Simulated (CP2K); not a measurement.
# HF/6-31G(d) (spherical functions) run of CH3F3Si (methyltrifluorosilane), part 2 of 2

CP2K 2026.2. The steps go on from the part before.

## Step 3: The doublet cation at the same level

File molecule.xyz:

```xyz
8

C     -0.805300    -0.182700     0.524000
Si     0.702800     0.141500    -0.456400
F      1.973400    -0.547200     0.179200
F      0.569400    -0.403000    -1.932400
F      1.014000     1.686000    -0.557800
H     -1.002200    -1.255200     0.579500
H     -0.690300     0.199900     1.540100
H     -1.669800     0.303700     0.067900
```

File calc.inp:

```
&FORCE_EVAL
   METHOD QUICKSTEP
   &DFT
      BASIS_SET_FILE_NAME ./6_31gs.basis
      POTENTIAL_FILE_NAME POTENTIAL
      CHARGE 1
      MULTIPLICITY 2
      UKS T
      &QS
         METHOD GAPW
         EPS_DEFAULT 1.0E-10
      &END QS
      &MGRID
         CUTOFF 280
         REL_CUTOFF 50
         NGRIDS 4
      &END MGRID
      &POISSON
         PERIODIC NONE
         POISSON_SOLVER MULTIPOLE
      &END POISSON
      &SCF
         SCF_GUESS ATOMIC
         EPS_SCF 1.0E-07
         MAX_SCF 150
         ADDED_MOS 10
         &DIAGONALIZATION
            ALGORITHM STANDARD
         &END DIAGONALIZATION
         &MIXING
            METHOD DIRECT_P_MIXING
            ALPHA 0.4
         &END MIXING
      &END SCF
      &XC
         &XC_FUNCTIONAL NONE
         &END XC_FUNCTIONAL
         &HF
            FRACTION 1
            &SCREENING
               EPS_SCHWARZ 1.0E-10
               SCREEN_ON_INITIAL_P F
            &END SCREENING
            &INTERACTION_POTENTIAL
               POTENTIAL_TYPE COULOMB
            &END INTERACTION_POTENTIAL
            &MEMORY
               MAX_MEMORY 1050
            &END MEMORY
         &END HF
      &END XC
      &PRINT
         &MOMENTS
            PERIODIC F
            REFERENCE COM
            MAX_MOMENT 1
         &END MOMENTS
         &MO ON
            ENERGIES T
            OCCUPATION_NUMBERS T
            NDIGITS 6
            &EACH
               QS_SCF 0
            &END EACH
            ADD_LAST NUMERIC
         &END MO
         &LOWDIN ON
         &END LOWDIN
         &HIRSHFELD OFF
         &END HIRSHFELD
      &END PRINT
   &END DFT
   &SUBSYS
      &CELL
         ABC [angstrom] 10.6 9.9 10.5
         PERIODIC NONE
      &END CELL
      &TOPOLOGY
         COORD_FILE_NAME molecule.xyz
         COORD_FILE_FORMAT XYZ
         &CENTER_COORDINATES
         &END CENTER_COORDINATES
      &END TOPOLOGY
      &KIND C
         BASIS_SET 6-31Gs
         POTENTIAL ALL
         LEBEDEV_GRID 194
         RADIAL_GRID 100
      &END KIND
      &KIND Si
         BASIS_SET 6-31Gs
         POTENTIAL ALL
         LEBEDEV_GRID 194
         RADIAL_GRID 100
      &END KIND
      &KIND F
         BASIS_SET 6-31Gs
         POTENTIAL ALL
         LEBEDEV_GRID 194
         RADIAL_GRID 100
      &END KIND
      &KIND H
         BASIS_SET 6-31Gs
         POTENTIAL ALL
         LEBEDEV_GRID 194
         RADIAL_GRID 100
      &END KIND
   &END SUBSYS
&END FORCE_EVAL

&GLOBAL
   PROJECT calc
   RUN_TYPE ENERGY
   PRINT_LEVEL MEDIUM
&END GLOBAL
```

The run is started by

```sh
$ OMP_NUM_THREADS=1 cp2k.psmp -i calc.inp > calc.out 2>&1
```

Log:

```text
CP2K| version string:                                       CP2K version 2026.2
 CP2K| Input file name                                                  calc.inp

 GLOBAL| Basis set file name                                      ./6_31gs.basis
 GLOBAL| Potential file name                                           POTENTIAL
 GLOBAL| Coordinate file name                                       molecule.xyz
 GLOBAL| Method name                                                        CP2K
 GLOBAL| Project name                                                       calc
 GLOBAL| Run type                                                         ENERGY
 GLOBAL| FFT library                                                       FFTW3
 GLOBAL| Diagonalization library                                       ScaLAPACK
 GLOBAL| Global print level                                               MEDIUM
 GLOBAL| Total number of message passing processes                             1
 GLOBAL| Number of threads for this process                                    1
 GLOBAL| CPU model name                                                  UNKNOWN

 CELL| Volume [angstrom^3]:                                          1101.870000
 CELL| Vector a [angstrom]:      10.600     0.000     0.000   |a| =    10.600000
 CELL| Vector b [angstrom]:       0.000     9.900     0.000   |b| =     9.900000
 CELL| Vector c [angstrom]:       0.000     0.000    10.500   |c| =    10.500000
 CELL| Angle (b,c), alpha [degree]:                                    90.000000
 CELL| Angle (a,c), beta  [degree]:                                    90.000000
 CELL| Angle (a,b), gamma [degree]:                                    90.000000
 CELL| Numerically orthorhombic:                                             YES
 CELL| Periodicity                                                          NONE

 GENERATE|  Preliminary Number of Bonds generated:                             0
 GENERATE|  Achieved consistency in connectivity generation.

 PW_GRID| Information for grid number                                          1
 PW_GRID| Cutoff [a.u.]                                                     28.3
 PW_GRID| spherical cutoff:                                                   NO
 PW_GRID|   Bounds   1              0      49                Points:          50
 PW_GRID|   Bounds   2              0      49                Points:          50
 PW_GRID|   Bounds   3              0      49                Points:          50
 PW_GRID| Volume element (a.u.^3)  0.5949E-01     Volume (a.u.^3)      7435.7874
 PW_GRID| Grid span                                                    HALFSPACE

 DFT| Spin unrestricted (spin-polarized) Kohn-Sham calculation               UKS
 DFT| Multiplicity                                                             2
 DFT| Number of spin states                                                    2
 DFT| Charge                                                                   1
 DFT| Self-interaction correction (SIC)                                       NO
 DFT| Cutoffs: density                                              1.000000E-10
 DFT|          gradient                                             1.000000E-10
 DFT|          tau                                                  1.000000E-10
 DFT|          cutoff_smoothing_range                               0.000000E+00
 DFT| XC density smoothing                                                  NONE
 DFT| XC derivatives                                                          PW

 FUNCTIONAL| NO EXCHANGE-CORRELATION FUNCTIONAL USED.

 QS| Method:                                                                GAPW
 QS| Density plane wave grid type                        NON-SPHERICAL FULLSPACE
 QS| Number of grid levels:                                                    4
 QS| Density cutoff [a.u.]:                                                140.0
 QS| Multi grid cutoff [a.u.]: 1) grid level                               140.0
 QS|                           2) grid level                                46.7
 QS|                           3) grid level                                15.6
 QS|                           4) grid level                                 5.2
 QS| Grid level progression factor:                                          3.0
 QS| Relative density cutoff [a.u.]:                                        25.0
 QS| Interaction thresholds: eps_pgf_orb:                                1.0E-05
 QS|                         eps_filter_matrix:                          0.0E+00
 QS|                         eps_core_charge:                            1.0E-12
 QS|                         eps_rho_gspace:                             1.0E-10
 QS|                         eps_rho_rspace:                             1.0E-10
 QS|                         eps_gvg_rspace:                             1.0E-05
 QS|                         eps_ppl:                                    1.0E-02
 QS|                         eps_ppnl:                                   1.0E-07
 QS| GAPW|      One center basis from orbital basis primitives
 QS| GAPW|                   eps_fit:                                    1.0E-04
 QS| GAPW|                   eps_iso:                                    1.0E-12
 QS| GAPW|                   eps_svd:                                    1.0E-08
 QS| GAPW|                   eps_cpc:                                    1.0E-10
 QS| GAPW|   atom-r-grid: quadrature:                                     GC_LOG
 QS| GAPW|      atom-s-grid:  max l :                                          4
 QS| GAPW|      max_l_rho0 :                                                   2

 ATOMIC KIND INFORMATION
[... 234 lines left out ...]
  Step     Update method      Time    Convergence         Total energy    Change
[... 1 line left out ...]
  Decoupling Energy:                                               0.0915755866
[... 2 lines left out ...]
  Decoupling Energy:                                               0.0905962990
[... 1 line left out ...]
  Decoupling Energy:                                               0.0903947649
[... 1 line left out ...]
  Decoupling Energy:                                               0.0902836161
[... 1 line left out ...]
  Decoupling Energy:                                               0.0901913537
[... 1 line left out ...]
  Decoupling Energy:                                               0.0898766814
[... 1 line left out ...]
  Decoupling Energy:                                               0.0898531613
[... 1 line left out ...]
  Decoupling Energy:                                               0.0898990303
[... 1 line left out ...]
  Decoupling Energy:                                               0.0899171152
[... 1 line left out ...]
  Decoupling Energy:                                               0.0899149574
[... 1 line left out ...]
  Decoupling Energy:                                               0.0899170718
[... 1 line left out ...]
  Decoupling Energy:                                               0.0899168088
[... 1 line left out ...]
  Decoupling Energy:                                               0.0899171567
[... 1 line left out ...]
  Decoupling Energy:                                               0.0899172935
[... 1 line left out ...]
  Decoupling Energy:                                               0.0899172471
[... 1 line left out ...]
  Decoupling Energy:                                               0.0899172839
[... 1 line left out ...]
  Decoupling Energy:                                               0.0899172728
[... 1 line left out ...]
  Decoupling Energy:                                               0.0899172803
[... 1 line left out ...]
  Decoupling Energy:                                               0.0899172760
[... 1 line left out ...]
  Decoupling Energy:                                               0.0899172698
[... 1 line left out ...]
  Decoupling Energy:                                               0.0899172733
[... 1 line left out ...]
  Decoupling Energy:                                               0.0899172718
[... 1 line left out ...]
  Decoupling Energy:                                               0.0899172725
    23 DIIS/Diag.  0.10E-06    0.4     0.00000006      -626.6055385170  3.41E-13

  *** SCF run converged in    23 steps ***

  Electronic density on regular grids:        -32.8376255709       16.1623744291
  Core density on regular grids:               50.0000000000        0.0000000000
  Hard and soft densities (Lebedev):          -62.8507723768      -46.6883312327
  Total Rho_soft + Rho1_hard - Rho1_soft      -49.0000667150
  Total charge density (r-space):               0.9999332850
  Total Rho_soft + Rho0_soft (g-space):         0.9999307762

  Overlap energy of the core charge distribution:               0.00000269013624
  Self energy of the core charge distribution:               -472.69474479478146
  Core Hamiltonian energy:                                   -181.92974459514176
  Hartree energy:                                             107.41717576446779
  Exchange-correlation energy:                                  0.00000000000000
  Hartree-Fock Exchange energy:                               -56.76982103046926

  GAPW| Exc from hard and soft atomic rho1:                     0.00000000000000
  GAPW| local Eh = 1 center integrals:                        -22.62840655118796

  Total energy:                                              -626.60553851697648

 MO| ALPHA EIGENVALUES AND OCCUPATION NUMBERS
 MO|
 MO|  Index      Eigenvalue [a.u.]        Eigenvalue [eV]             Occupation
 MO|      1             -69.200801           -1883.049553               1.000000
 MO|      2             -26.545944            -722.351880               1.000000
 MO|      3             -26.545911            -722.350977               1.000000
[... 31 lines of this table left out ...]
 MO|     35               0.247471               6.734039               0.000000
 MO| Sum:                                                              25.000000
 MO| E(Fermi):           -0.866527 a.u.        -23.579398 eV
 MO| Band gap:            0.810507 a.u.         22.055016 eV

 MO| BETA EIGENVALUES AND OCCUPATION NUMBERS
 MO|
 MO|  Index      Eigenvalue [a.u.]        Eigenvalue [eV]             Occupation
 MO|      1             -69.198750           -1882.993754               1.000000
 MO|      2             -26.542546            -722.259403               1.000000
 MO|      3             -26.542497            -722.258079               1.000000
[... 30 lines of this table left out ...]
 MO|     34               0.256962               6.992289               0.000000
 MO| Sum:                                                              24.000000
 MO| E(Fermi):           -0.863151 a.u.        -23.487527 eV
 MO| Band gap:            0.452879 a.u.         12.323460 eV

  Integrated spin density:                                          0.9999970399
  Integrated absolute spin density:                                 1.1168274480
  Ideal and single determinant S**2 :                    0.750000       0.756997

 !-----------------------------------------------------------------------------!
                     Mulliken Population Analysis

 #  Atom  Element  Kind  Atomic population (alpha,beta) Net charge  Spin moment
       1     C        1         3.690730     3.048831    -0.739561     0.641899
       2     Si       2         6.174689     5.945451     1.879861     0.229238
       3     F        3         4.737151     4.688088    -0.425239     0.049063
[... 4 lines of this table left out ...]
       8     H        4         0.307712     0.313999     0.378290    -0.006287
 # Total charge and spin       25.000000    24.000000     1.000000     1.000000

 !-----------------------------------------------------------------------------!

 LOWDIN POPULATION ANALYSIS

 #  Atom  Element  Kind  Atomic population (alpha,beta) Net charge  Spin moment
       1     C        1         3.473870     2.837278    -0.311148     0.636592
       2     Si       2         6.502067     6.290969     1.206964     0.211098
       3     F        3         4.638746     4.593995    -0.232742     0.044751
[... 4 lines of this table left out ...]
       8     H        4         0.369289     0.363427     0.267285     0.005862
 # Total charge and spin       25.000000    24.000000     1.000000     1.000000

 ELECTRIC/MAGNETIC MOMENTS
  Reference Point [Bohr]             11.13020982      9.23025268      9.38145939
  Charges
    Electronic=    -49.00000000    Core=    50.00000000    Total=     1.00000000
  Dipoles are based on the traditional operator.
  Dipole moment [Debye]
    X= -0.6908875E+01 Y= -0.1486587E+01 Z=  0.4492363E+01  Total=      8.3739972

 ENERGY| Total FORCE_EVAL ( QS ) energy [hartree]           -626.605538516976480

 MEMORY| Estimated peak process memory [MiB]                                 581

 -------------------------------------------------------------------------------
 ----                             MULTIGRID INFO                            ----
 -------------------------------------------------------------------------------
 count for grid        1:          13685          cutoff [a.u.]          140.00
 count for grid        2:           1456          cutoff [a.u.]           46.67
 count for grid        3:            446          cutoff [a.u.]           15.56
 count for grid        4:             37          cutoff [a.u.]            5.19
 total gridlevel count  :          15624

 -------------------------------------------------------------------------------
 -                                                                             -
 -                                T I M I N G                                  -
 -                                                                             -
 -------------------------------------------------------------------------------
 SUBROUTINE                       CALLS  ASD         SELF TIME        TOTAL TIME
                                MAXIMUM       AVERAGE  MAXIMUM  AVERAGE  MAXIMUM
 CP2K                                 1  1.0    0.012    0.012   13.661   13.661
 qs_energies                          1  2.0    0.000    0.000   13.386   13.386
 scf_env_do_scf                       1  3.0    0.000    0.000   13.168   13.168
 scf_env_do_scf_inner_loop           23  4.0    0.002    0.002   13.168   13.168
 qs_ks_update_qs_env                 23  5.0    0.000    0.000    9.783    9.783
 rebuild_ks_matrix                   23  6.0    0.000    0.000    9.781    9.781
 qs_ks_build_kohn_sham_matrix        23  7.0    0.003    0.003    9.781    9.781
 fft_wrap_pw1pw2                    470  9.3    0.005    0.005    5.528    5.528
 fft_wrap_pw1pw2_140                188 10.1    0.052    0.052    5.099    5.099
 hfx_ks_matrix                       23  8.0    0.000    0.000    4.841    4.841
 integrate_four_center               23  9.0    0.003    0.003    4.839    4.839
 qs_rho_update_rho_low               24  5.0    0.000    0.000    3.486    3.486
 integrate_four_center_main          23 10.0    0.002    0.002    3.471    3.471
 integrate_four_center_bin           23 11.0    3.469    3.469    3.469    3.469
 calculate_rho_elec                  48  6.0    0.164    0.164    3.455    3.455
 -------------------------------------------------------------------------------

 -------------------------------------------------------------------------------
```

It took 14 s on 1 thread of Arm Neoverse V2, shared host; peak memory 0.57 GiB.

## Step 4: What came out

The summary covers parts 1 to 2.

Level: HF/6-31G* (spherical functions).

```
                                          quantity          value
                     singlet CH3F3Si: total energy  -627.06875 Eh
                    singlet CH3F3Si: dipole moment         2.47 D
                      singlet CH3F3Si: HOMO energy      -14.12 eV
                      singlet CH3F3Si: LUMO energy        5.07 eV
                    singlet CH3F3Si: HOMO–LUMO gap       19.19 eV
                      doublet cation: total energy  -626.60554 Eh
doublet cation: HOMO energy (highest over α and β)      -23.49 eV
 doublet cation: LUMO energy (lowest over α and β)      -11.16 eV
                              doublet cation: ⟨S²⟩          0.757
vertical ionisation energy (to the doublet cation)      12.605 eV
```

What this shows: The vertical ionisation energy comes to 12.60 eV (1216 kJ/mol). The negative HOMO energy of the first species, 14.12 eV, lies 1.52 eV above that difference.
